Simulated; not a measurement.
# Cr3CdN: what a guessed cell relaxes into, part 2 of 2

Aim: relax a trial structure of Cr3CdN and see where it ends.

DFT PBE, scalar-relativistic, plane waves, PAW. The steps go on from the part before.

## Step 4: Full relaxation

The end of the coarse run is made exact in the group found at a tolerance of 0.06 Å and reduced to its primitive cell.

Contents of input.yaml:

```yaml
crystal:
  lattice:
    - [4.0818729556, 0.0, 0.0]
    - [-2.0409364778, 3.5350056746, 0.0]
    - [0.0, 0.0, 6.9191392303]
  atoms:
    - { symbol: Cr, position: [0.3333333333, 0.6666666667, 0.0], spin: -2.55 }
    - { symbol: Cr, position: [0.3333333333, 0.6666666667, 0.6823817422], spin: 3.32 }
    - { symbol: Cr, position: [0.3333333333, 0.6666666667, 0.3176182578], spin: 3.32 }
    - { symbol: Cd, position: [0.6666666667, 0.3333333333, 0.0] }
    - { symbol: "N", position: [0.6666666667, 0.3333333333, 0.5], spin: -0.6 }
basis:
  ecutwfc: 420
kpoints:
  mp_grid: { grid: [12, 12, 6] }
hamiltonian:
  xc: pbe
scf:
  occupations: { method: gaussian, width: 0.1 }
output:
  forces: true
  stress: true
  eigenvalues: true
  populations: true
  write_density: true
  write_potential: true
  elf: true
  volumetric_format: npy
magnetization:
  spin_polarized: true
relax:
  adjacent_minimum: "off"
  f_tol: 0.01
  max_steps: 80
  cell: { stress_tol: 0.05 }
```

Command:

```bash
> dft run input.yaml --threads 1 --pin off --max-ram 2560MiB --backend cpu --events-out ev --progress --plain --runs-dir out
```

Standard output, cut to the lines that bear on the results:

```text
Warning: RAYON_NUM_THREADS=1 ignored (pool sized by the plan → 1); use --threads N
[...]
Pseudopotentials: kind: paw
Pseudopotential: Cr, paw, valence charge 14, recommended cutoff 420 eV (normal), Cr.paw
Pseudopotential: Cd, paw, valence charge 20, recommended cutoff 420 eV (normal), Cd.paw
Pseudopotential: N, paw, valence charge 5, recommended cutoff 420 eV (normal), N.paw
Functional definition: PBE
[...]
Crystal: 5 atoms, lattice volume = 99.839 Å³
Basis set: ecut = 420 eV, 1955 PW (Γ), exchange–correlation on 60×60×96 points (8 copies of the dense FFT grid, shifted against one another)
Bands: 47, of which v1, the nominal top of the filled ones, is band 34 counted from 1 (33 counted from 0)
Symmetry: 12 space group operations
Space group: P-6m2 (ITA 187), of the structure as read, at distance tolerance 4.6e-5 Å
[...]
  F+E_penalty+E_count = -18762.38009159 eV   max|allowed force component| = 8.752e-3 eV/Å   (the final SCF, on the basis selected at the relaxed cell)
  cell:  # Å, volume = 99.3368 Å³
    - [4.072711102038215, -2.2594608272732778e-34, 0.0]
    - [-2.0363555510191076, 3.527071276640011, 0.0]
    - [0.0, 0.0, 6.915319810354442]
  atoms:
    - { symbol: Cr, position: [0.33333333333333337, 0.6666666666666667, 6.267844229742408e-21] }
    - { symbol: Cr, position: [0.33333333333333337, 0.6666666666666667, 0.68202978009091] }
    - { symbol: Cr, position: [0.33333333333333337, 0.6666666666666667, 0.31797021990909025] }
    - { symbol: Cd, position: [0.6666666666666667, 0.33333333333333337, 6.267844229742408e-21] }
    - { symbol: N, position: [0.6666666666666667, 0.33333333333333337, 0.5000000000000001] }
--- Löwdin populations: 5 sites ---
  site symbol       q [e]    m [muB]
     0     Cr     14.4551    -2.9012
     1     Cr     13.4948     3.8518
     2     Cr     13.4948     3.8518
     3     Cd     19.1056    -0.0184
     4      N      5.9125    -0.5944
  spilling = 0.008020 (of n_electrons = 67.000000)
```

It took 2.3 min on 1 thread of AMD EPYC 9R45 (Zen 5), shared host; peak memory 0.8 GiB.

The steps of the relaxation:

```csv
step,E - E(step 1) (eV/cell),largest force component (eV/Å),pressure (GPa),volume (Å³)
1,0.0000,0.0382,-0.20,99.84
2,-0.0007,0.0143,-0.07,99.53
3,-0.0009,0.0087,0.02,99.34
4,-0.0005,0.0088,0.01,99.34
```

Step 1 is the start. Step 4 repeats the geometry before it on a plane-wave basis chosen anew for that cell, so its energy need not be comparable with the rows above.

|  | before | after | change |
| --- | --- | --- | --- |
| a (Å) | 4.082 | 4.073 | -0.2 % |
| b (Å) | 4.082 | 4.073 | -0.2 % |
| c (Å) | 6.919 | 6.915 | -0.1 % |
| volume (Å³/atom) | 19.97 | 19.87 | -0.5 % |
| shortest distance (Å) | 2.198 | 2.199 | +0.1 % |
| space group (0.01 Å) | P-6m2 | P-6m2 | same |

The run keeps the 12 symmetry operations of the start, so it could not have lowered the symmetry.

Per atom:

```
atom  moment in the atom's sphere (μB)  Löwdin electrons
 Cr1                             -2.25             14.46
 Cr2                              3.02             13.49
 Cr3                              3.02             13.49
 Cd4                             -0.05             19.11
  N5                             -0.54              5.91
```

The Löwdin counts miss 0.54 of the 67 electrons, which the atomic orbitals do not span, so they are no charges.

Density in a lattice plane of the grid's cell (edges 4.07 and 6.92 Å, at 0.333 of the third edge), which holds Cd and N.

Ten even steps from '0' (0.07 e/Å³) to '9' (24.62 e/Å³):
```
00000001355200
00000000011000
00000000000000
00000000000000
00000000000000
00000000000000
00000000000000
00000000000000
00000000011000
00000000111000
00000000011000
00000000000000
00000000000000
00000000000000
00000000000000
00000000000000
00000000000000
00000000011000
00000001355200
00000001599400
```
Columns run along the first of these edges and rows up along the second, over one cell in 14 and 20 even steps from the bottom left corner. Atoms in the plane (fractional): Cd at (0.67, 0.00), N at (0.67, 0.50).

ELF in the same plane.

Ten even steps from ' ' (0.10) to '@' (0.89):
```
::..    ..::..--++####++::..
::::....::::..::--====--....
----::----::::............::
::::::::::::....      ......
                            
                ......      
            ..--++****==--..
..        ..==##%%@@@@%%**--
::      ..--**%%%%****%%%%++
::..    ..--##@@##..::%%%%**
::      ..--**%%%%****%%%%++
..        ..==##%%@@@@%%**--
            ..--++****==--..
                ......      
                            
::::::::::::....      ......
----::----::::............::
::::....::::..::--====--....
::..    ..::..--++####++::..
::      ..::::==##@@@@**--..
```
Columns run along the first of these edges and rows up along the second, over one cell in 14 and 20 even steps from the bottom left corner. Atoms in the plane (fractional): Cd at (0.67, 0.00), N at (0.67, 0.50).

Both are smooth fields of the valence electrons: close to the nuclei they are not physical.

Spin density (up less down) in a lattice plane of the grid's cell (edges 4.07 and 6.92 Å, at 0.333 of the third edge), which holds Cd and N.

Ten even steps from '0' (-0.41 e/Å³) to '9' (0.08 e/Å³):
```
77777788888888
87777888888888
88888888888888
88998888888888
99999988888888
99999988888888
99999888777888
89999887656778
88888876300478
88888875100367
88888876300478
89999887656778
99999888777888
99999988888888
99999988888888
88998888888888
88888888888888
87777888888888
77777788888888
77777788777787
```
Columns run along the first of these edges and rows up along the second, over one cell in 14 and 20 even steps from the bottom left corner. Atoms in the plane (fractional): Cd at (0.67, 0.00), N at (0.67, 0.50).

Outside the cores ELF peaks at 0.85 in the shell around N, 0.7 Å from N.

## Step 5: The same system, input altered

Contents of input.yaml:

```yaml
crystal:
  lattice:
    - [4.072711102, 0.0, 0.0]
    - [-2.036355551, 3.5270712766, 0.0]
    - [0.0, 0.0, 6.9153198104]
  atoms:
    - { symbol: Cr, position: [0.3333333333, 0.6666666667, 0.0], spin: -2.55 }
    - { symbol: Cr, position: [0.3333333333, 0.6666666667, 0.6820297801], spin: 3.32 }
    - { symbol: Cr, position: [0.3333333333, 0.6666666667, 0.3179702199], spin: 3.32 }
    - { symbol: Cd, position: [0.6666666667, 0.3333333333, 0.0] }
    - { symbol: "N", position: [0.6666666667, 0.3333333333, 0.5], spin: -0.6 }
basis:
  ecutwfc: 420
kpoints:
  mp_grid: { grid: [12, 12, 6] }
hamiltonian:
  xc: pbe
scf:
  occupations: { method: gaussian, width: 0.1 }
  max_iter: 50
output:
  forces: true
  eigenvalues: true
  stress: true
magnetization:
  spin_polarized: true
  initial_magnetization: 7
```

Command:

```bash
> dft run input.yaml --threads 1 --pin off --max-ram 2560MiB --backend cpu --events-out ev --progress --plain --runs-dir out
```

Standard output, cut to the lines that bear on the results:

```text
Warning: RAYON_NUM_THREADS=1 ignored (pool sized by the plan → 1); use --threads N
[...]
[... 5 set-up lines as earlier in the session ...]
[...]
Crystal: 5 atoms, lattice volume = 99.337 Å³
Basis set: ecut = 420 eV, 1955 PW (Γ), exchange–correlation on 60×60×96 points (8 copies of the dense FFT grid, shifted against one another)
Bands: 49, of which v1, the nominal top of the filled ones, is band 34 counted from 1 (33 counted from 0)
[... 2 set-up lines as earlier in the session ...]
[...]
Spin contamination: 2.5867 ħ² per cell (⟨S²⟩ above its minimum at these occupations)
Per-site moments (μB) at R_I (Å): [(-2.2547947046295094, 0.9070321263265818), (3.0223792835817007, 0.9070321263265818), (3.022379283581702, 0.907032126326582), (-0.04695837458882949, 0.9699446010659509), (-0.5419879627635426, 1.10018897273058)]
Free energy (F): -18762.380092 eV
[...]
E sigma→0 (E₀):  -18762.370686 eV
Entropy (-TS):   -0.018811 eV (-3.762 meV/atom)
Fermi energy:    9.183604 eV
[...]
--- Forces (eV/Å), atoms counted from 1 ---
  atom   1  Cr    -0.00000000    -0.00000000     0.00000000
  atom   2  Cr    -0.00000000    -0.00000000    -0.00880747
  atom   3  Cr    -0.00000000    -0.00000000     0.00880747
  atom   4  Cd    -0.00000000    -0.00000000     0.00000000
  atom   5  N     -0.00000000    -0.00000000     0.00000000
[...]
--- Stress (GPa, compression-positive) ---
        0.006754       0.000000      -0.000000
        0.000000       0.006754      -0.000000
       -0.000000      -0.000000       0.026424
  P = ⅓ Tr σ = 0.0133 GPa (0.133 kbar)
--- Band table (eV; the first three rows and the last of 152) ---
[...]
```

It took 39 s on 1 thread of AMD EPYC 9R45 (Zen 5), shared host; peak memory 0.78 GiB.

## Step 6: Checking the result

This run ends as converged. That alone doesn't make the input a sound one.

Look at the input: magnetization.initial_magnetization is 7. The risk: unphysical spin. Here it did no harm, as the sound run's energy shows (within 1 meV an atom).

To undo it: delete magnetization.initial_magnetization (the default then holds).

```
    run     ending  energy change  pressure (GPa)  gap (eV)  abs. moment (μB)  force (eV/Å)  cycles     time
 step 4  converged              0             0.0      0.00             10.90          0.01       -  2.3 min
altered  converged   0.0 meV/atom             0.0      0.00             10.90          0.01      17     39 s
```

The changed input (spin start) leaves the energy the same to the digits printed.

## Step 7: Outcome

This closing draws on all 2 parts. Changes of volume or cell count from the first structure of part 1.

```
                                                              quantity                                                                       value
                                symmetry at the end (tolerance 0.05 Å)                                                 space group P-6m2 (No. 187)
                                                     conventional cell  a = 4.073 Å, b = 4.073 Å, c = 6.915 Å, α = 90.00°, β = 90.00°, γ = 120.00°
                                                                volume                                                               19.87 Å³/atom
energy over the elements (uncorrected; H, N, O, F and Cl as molecules)                                                               +1.87 eV/atom
                                                       gap on the mesh                                                                none (metal)
                                                          total moment                                                                4.28 μB/cell
```

In words: The space group P-6m2 (No. 187) is kept, and the volume per atom grows by 24.9 % from the first guess. The formation energy is positive, so the separate elements lie lower. No finished test with a distortion of lower symmetry is shown, so the end may be a saddle point. Other magnetic orders were not searched.
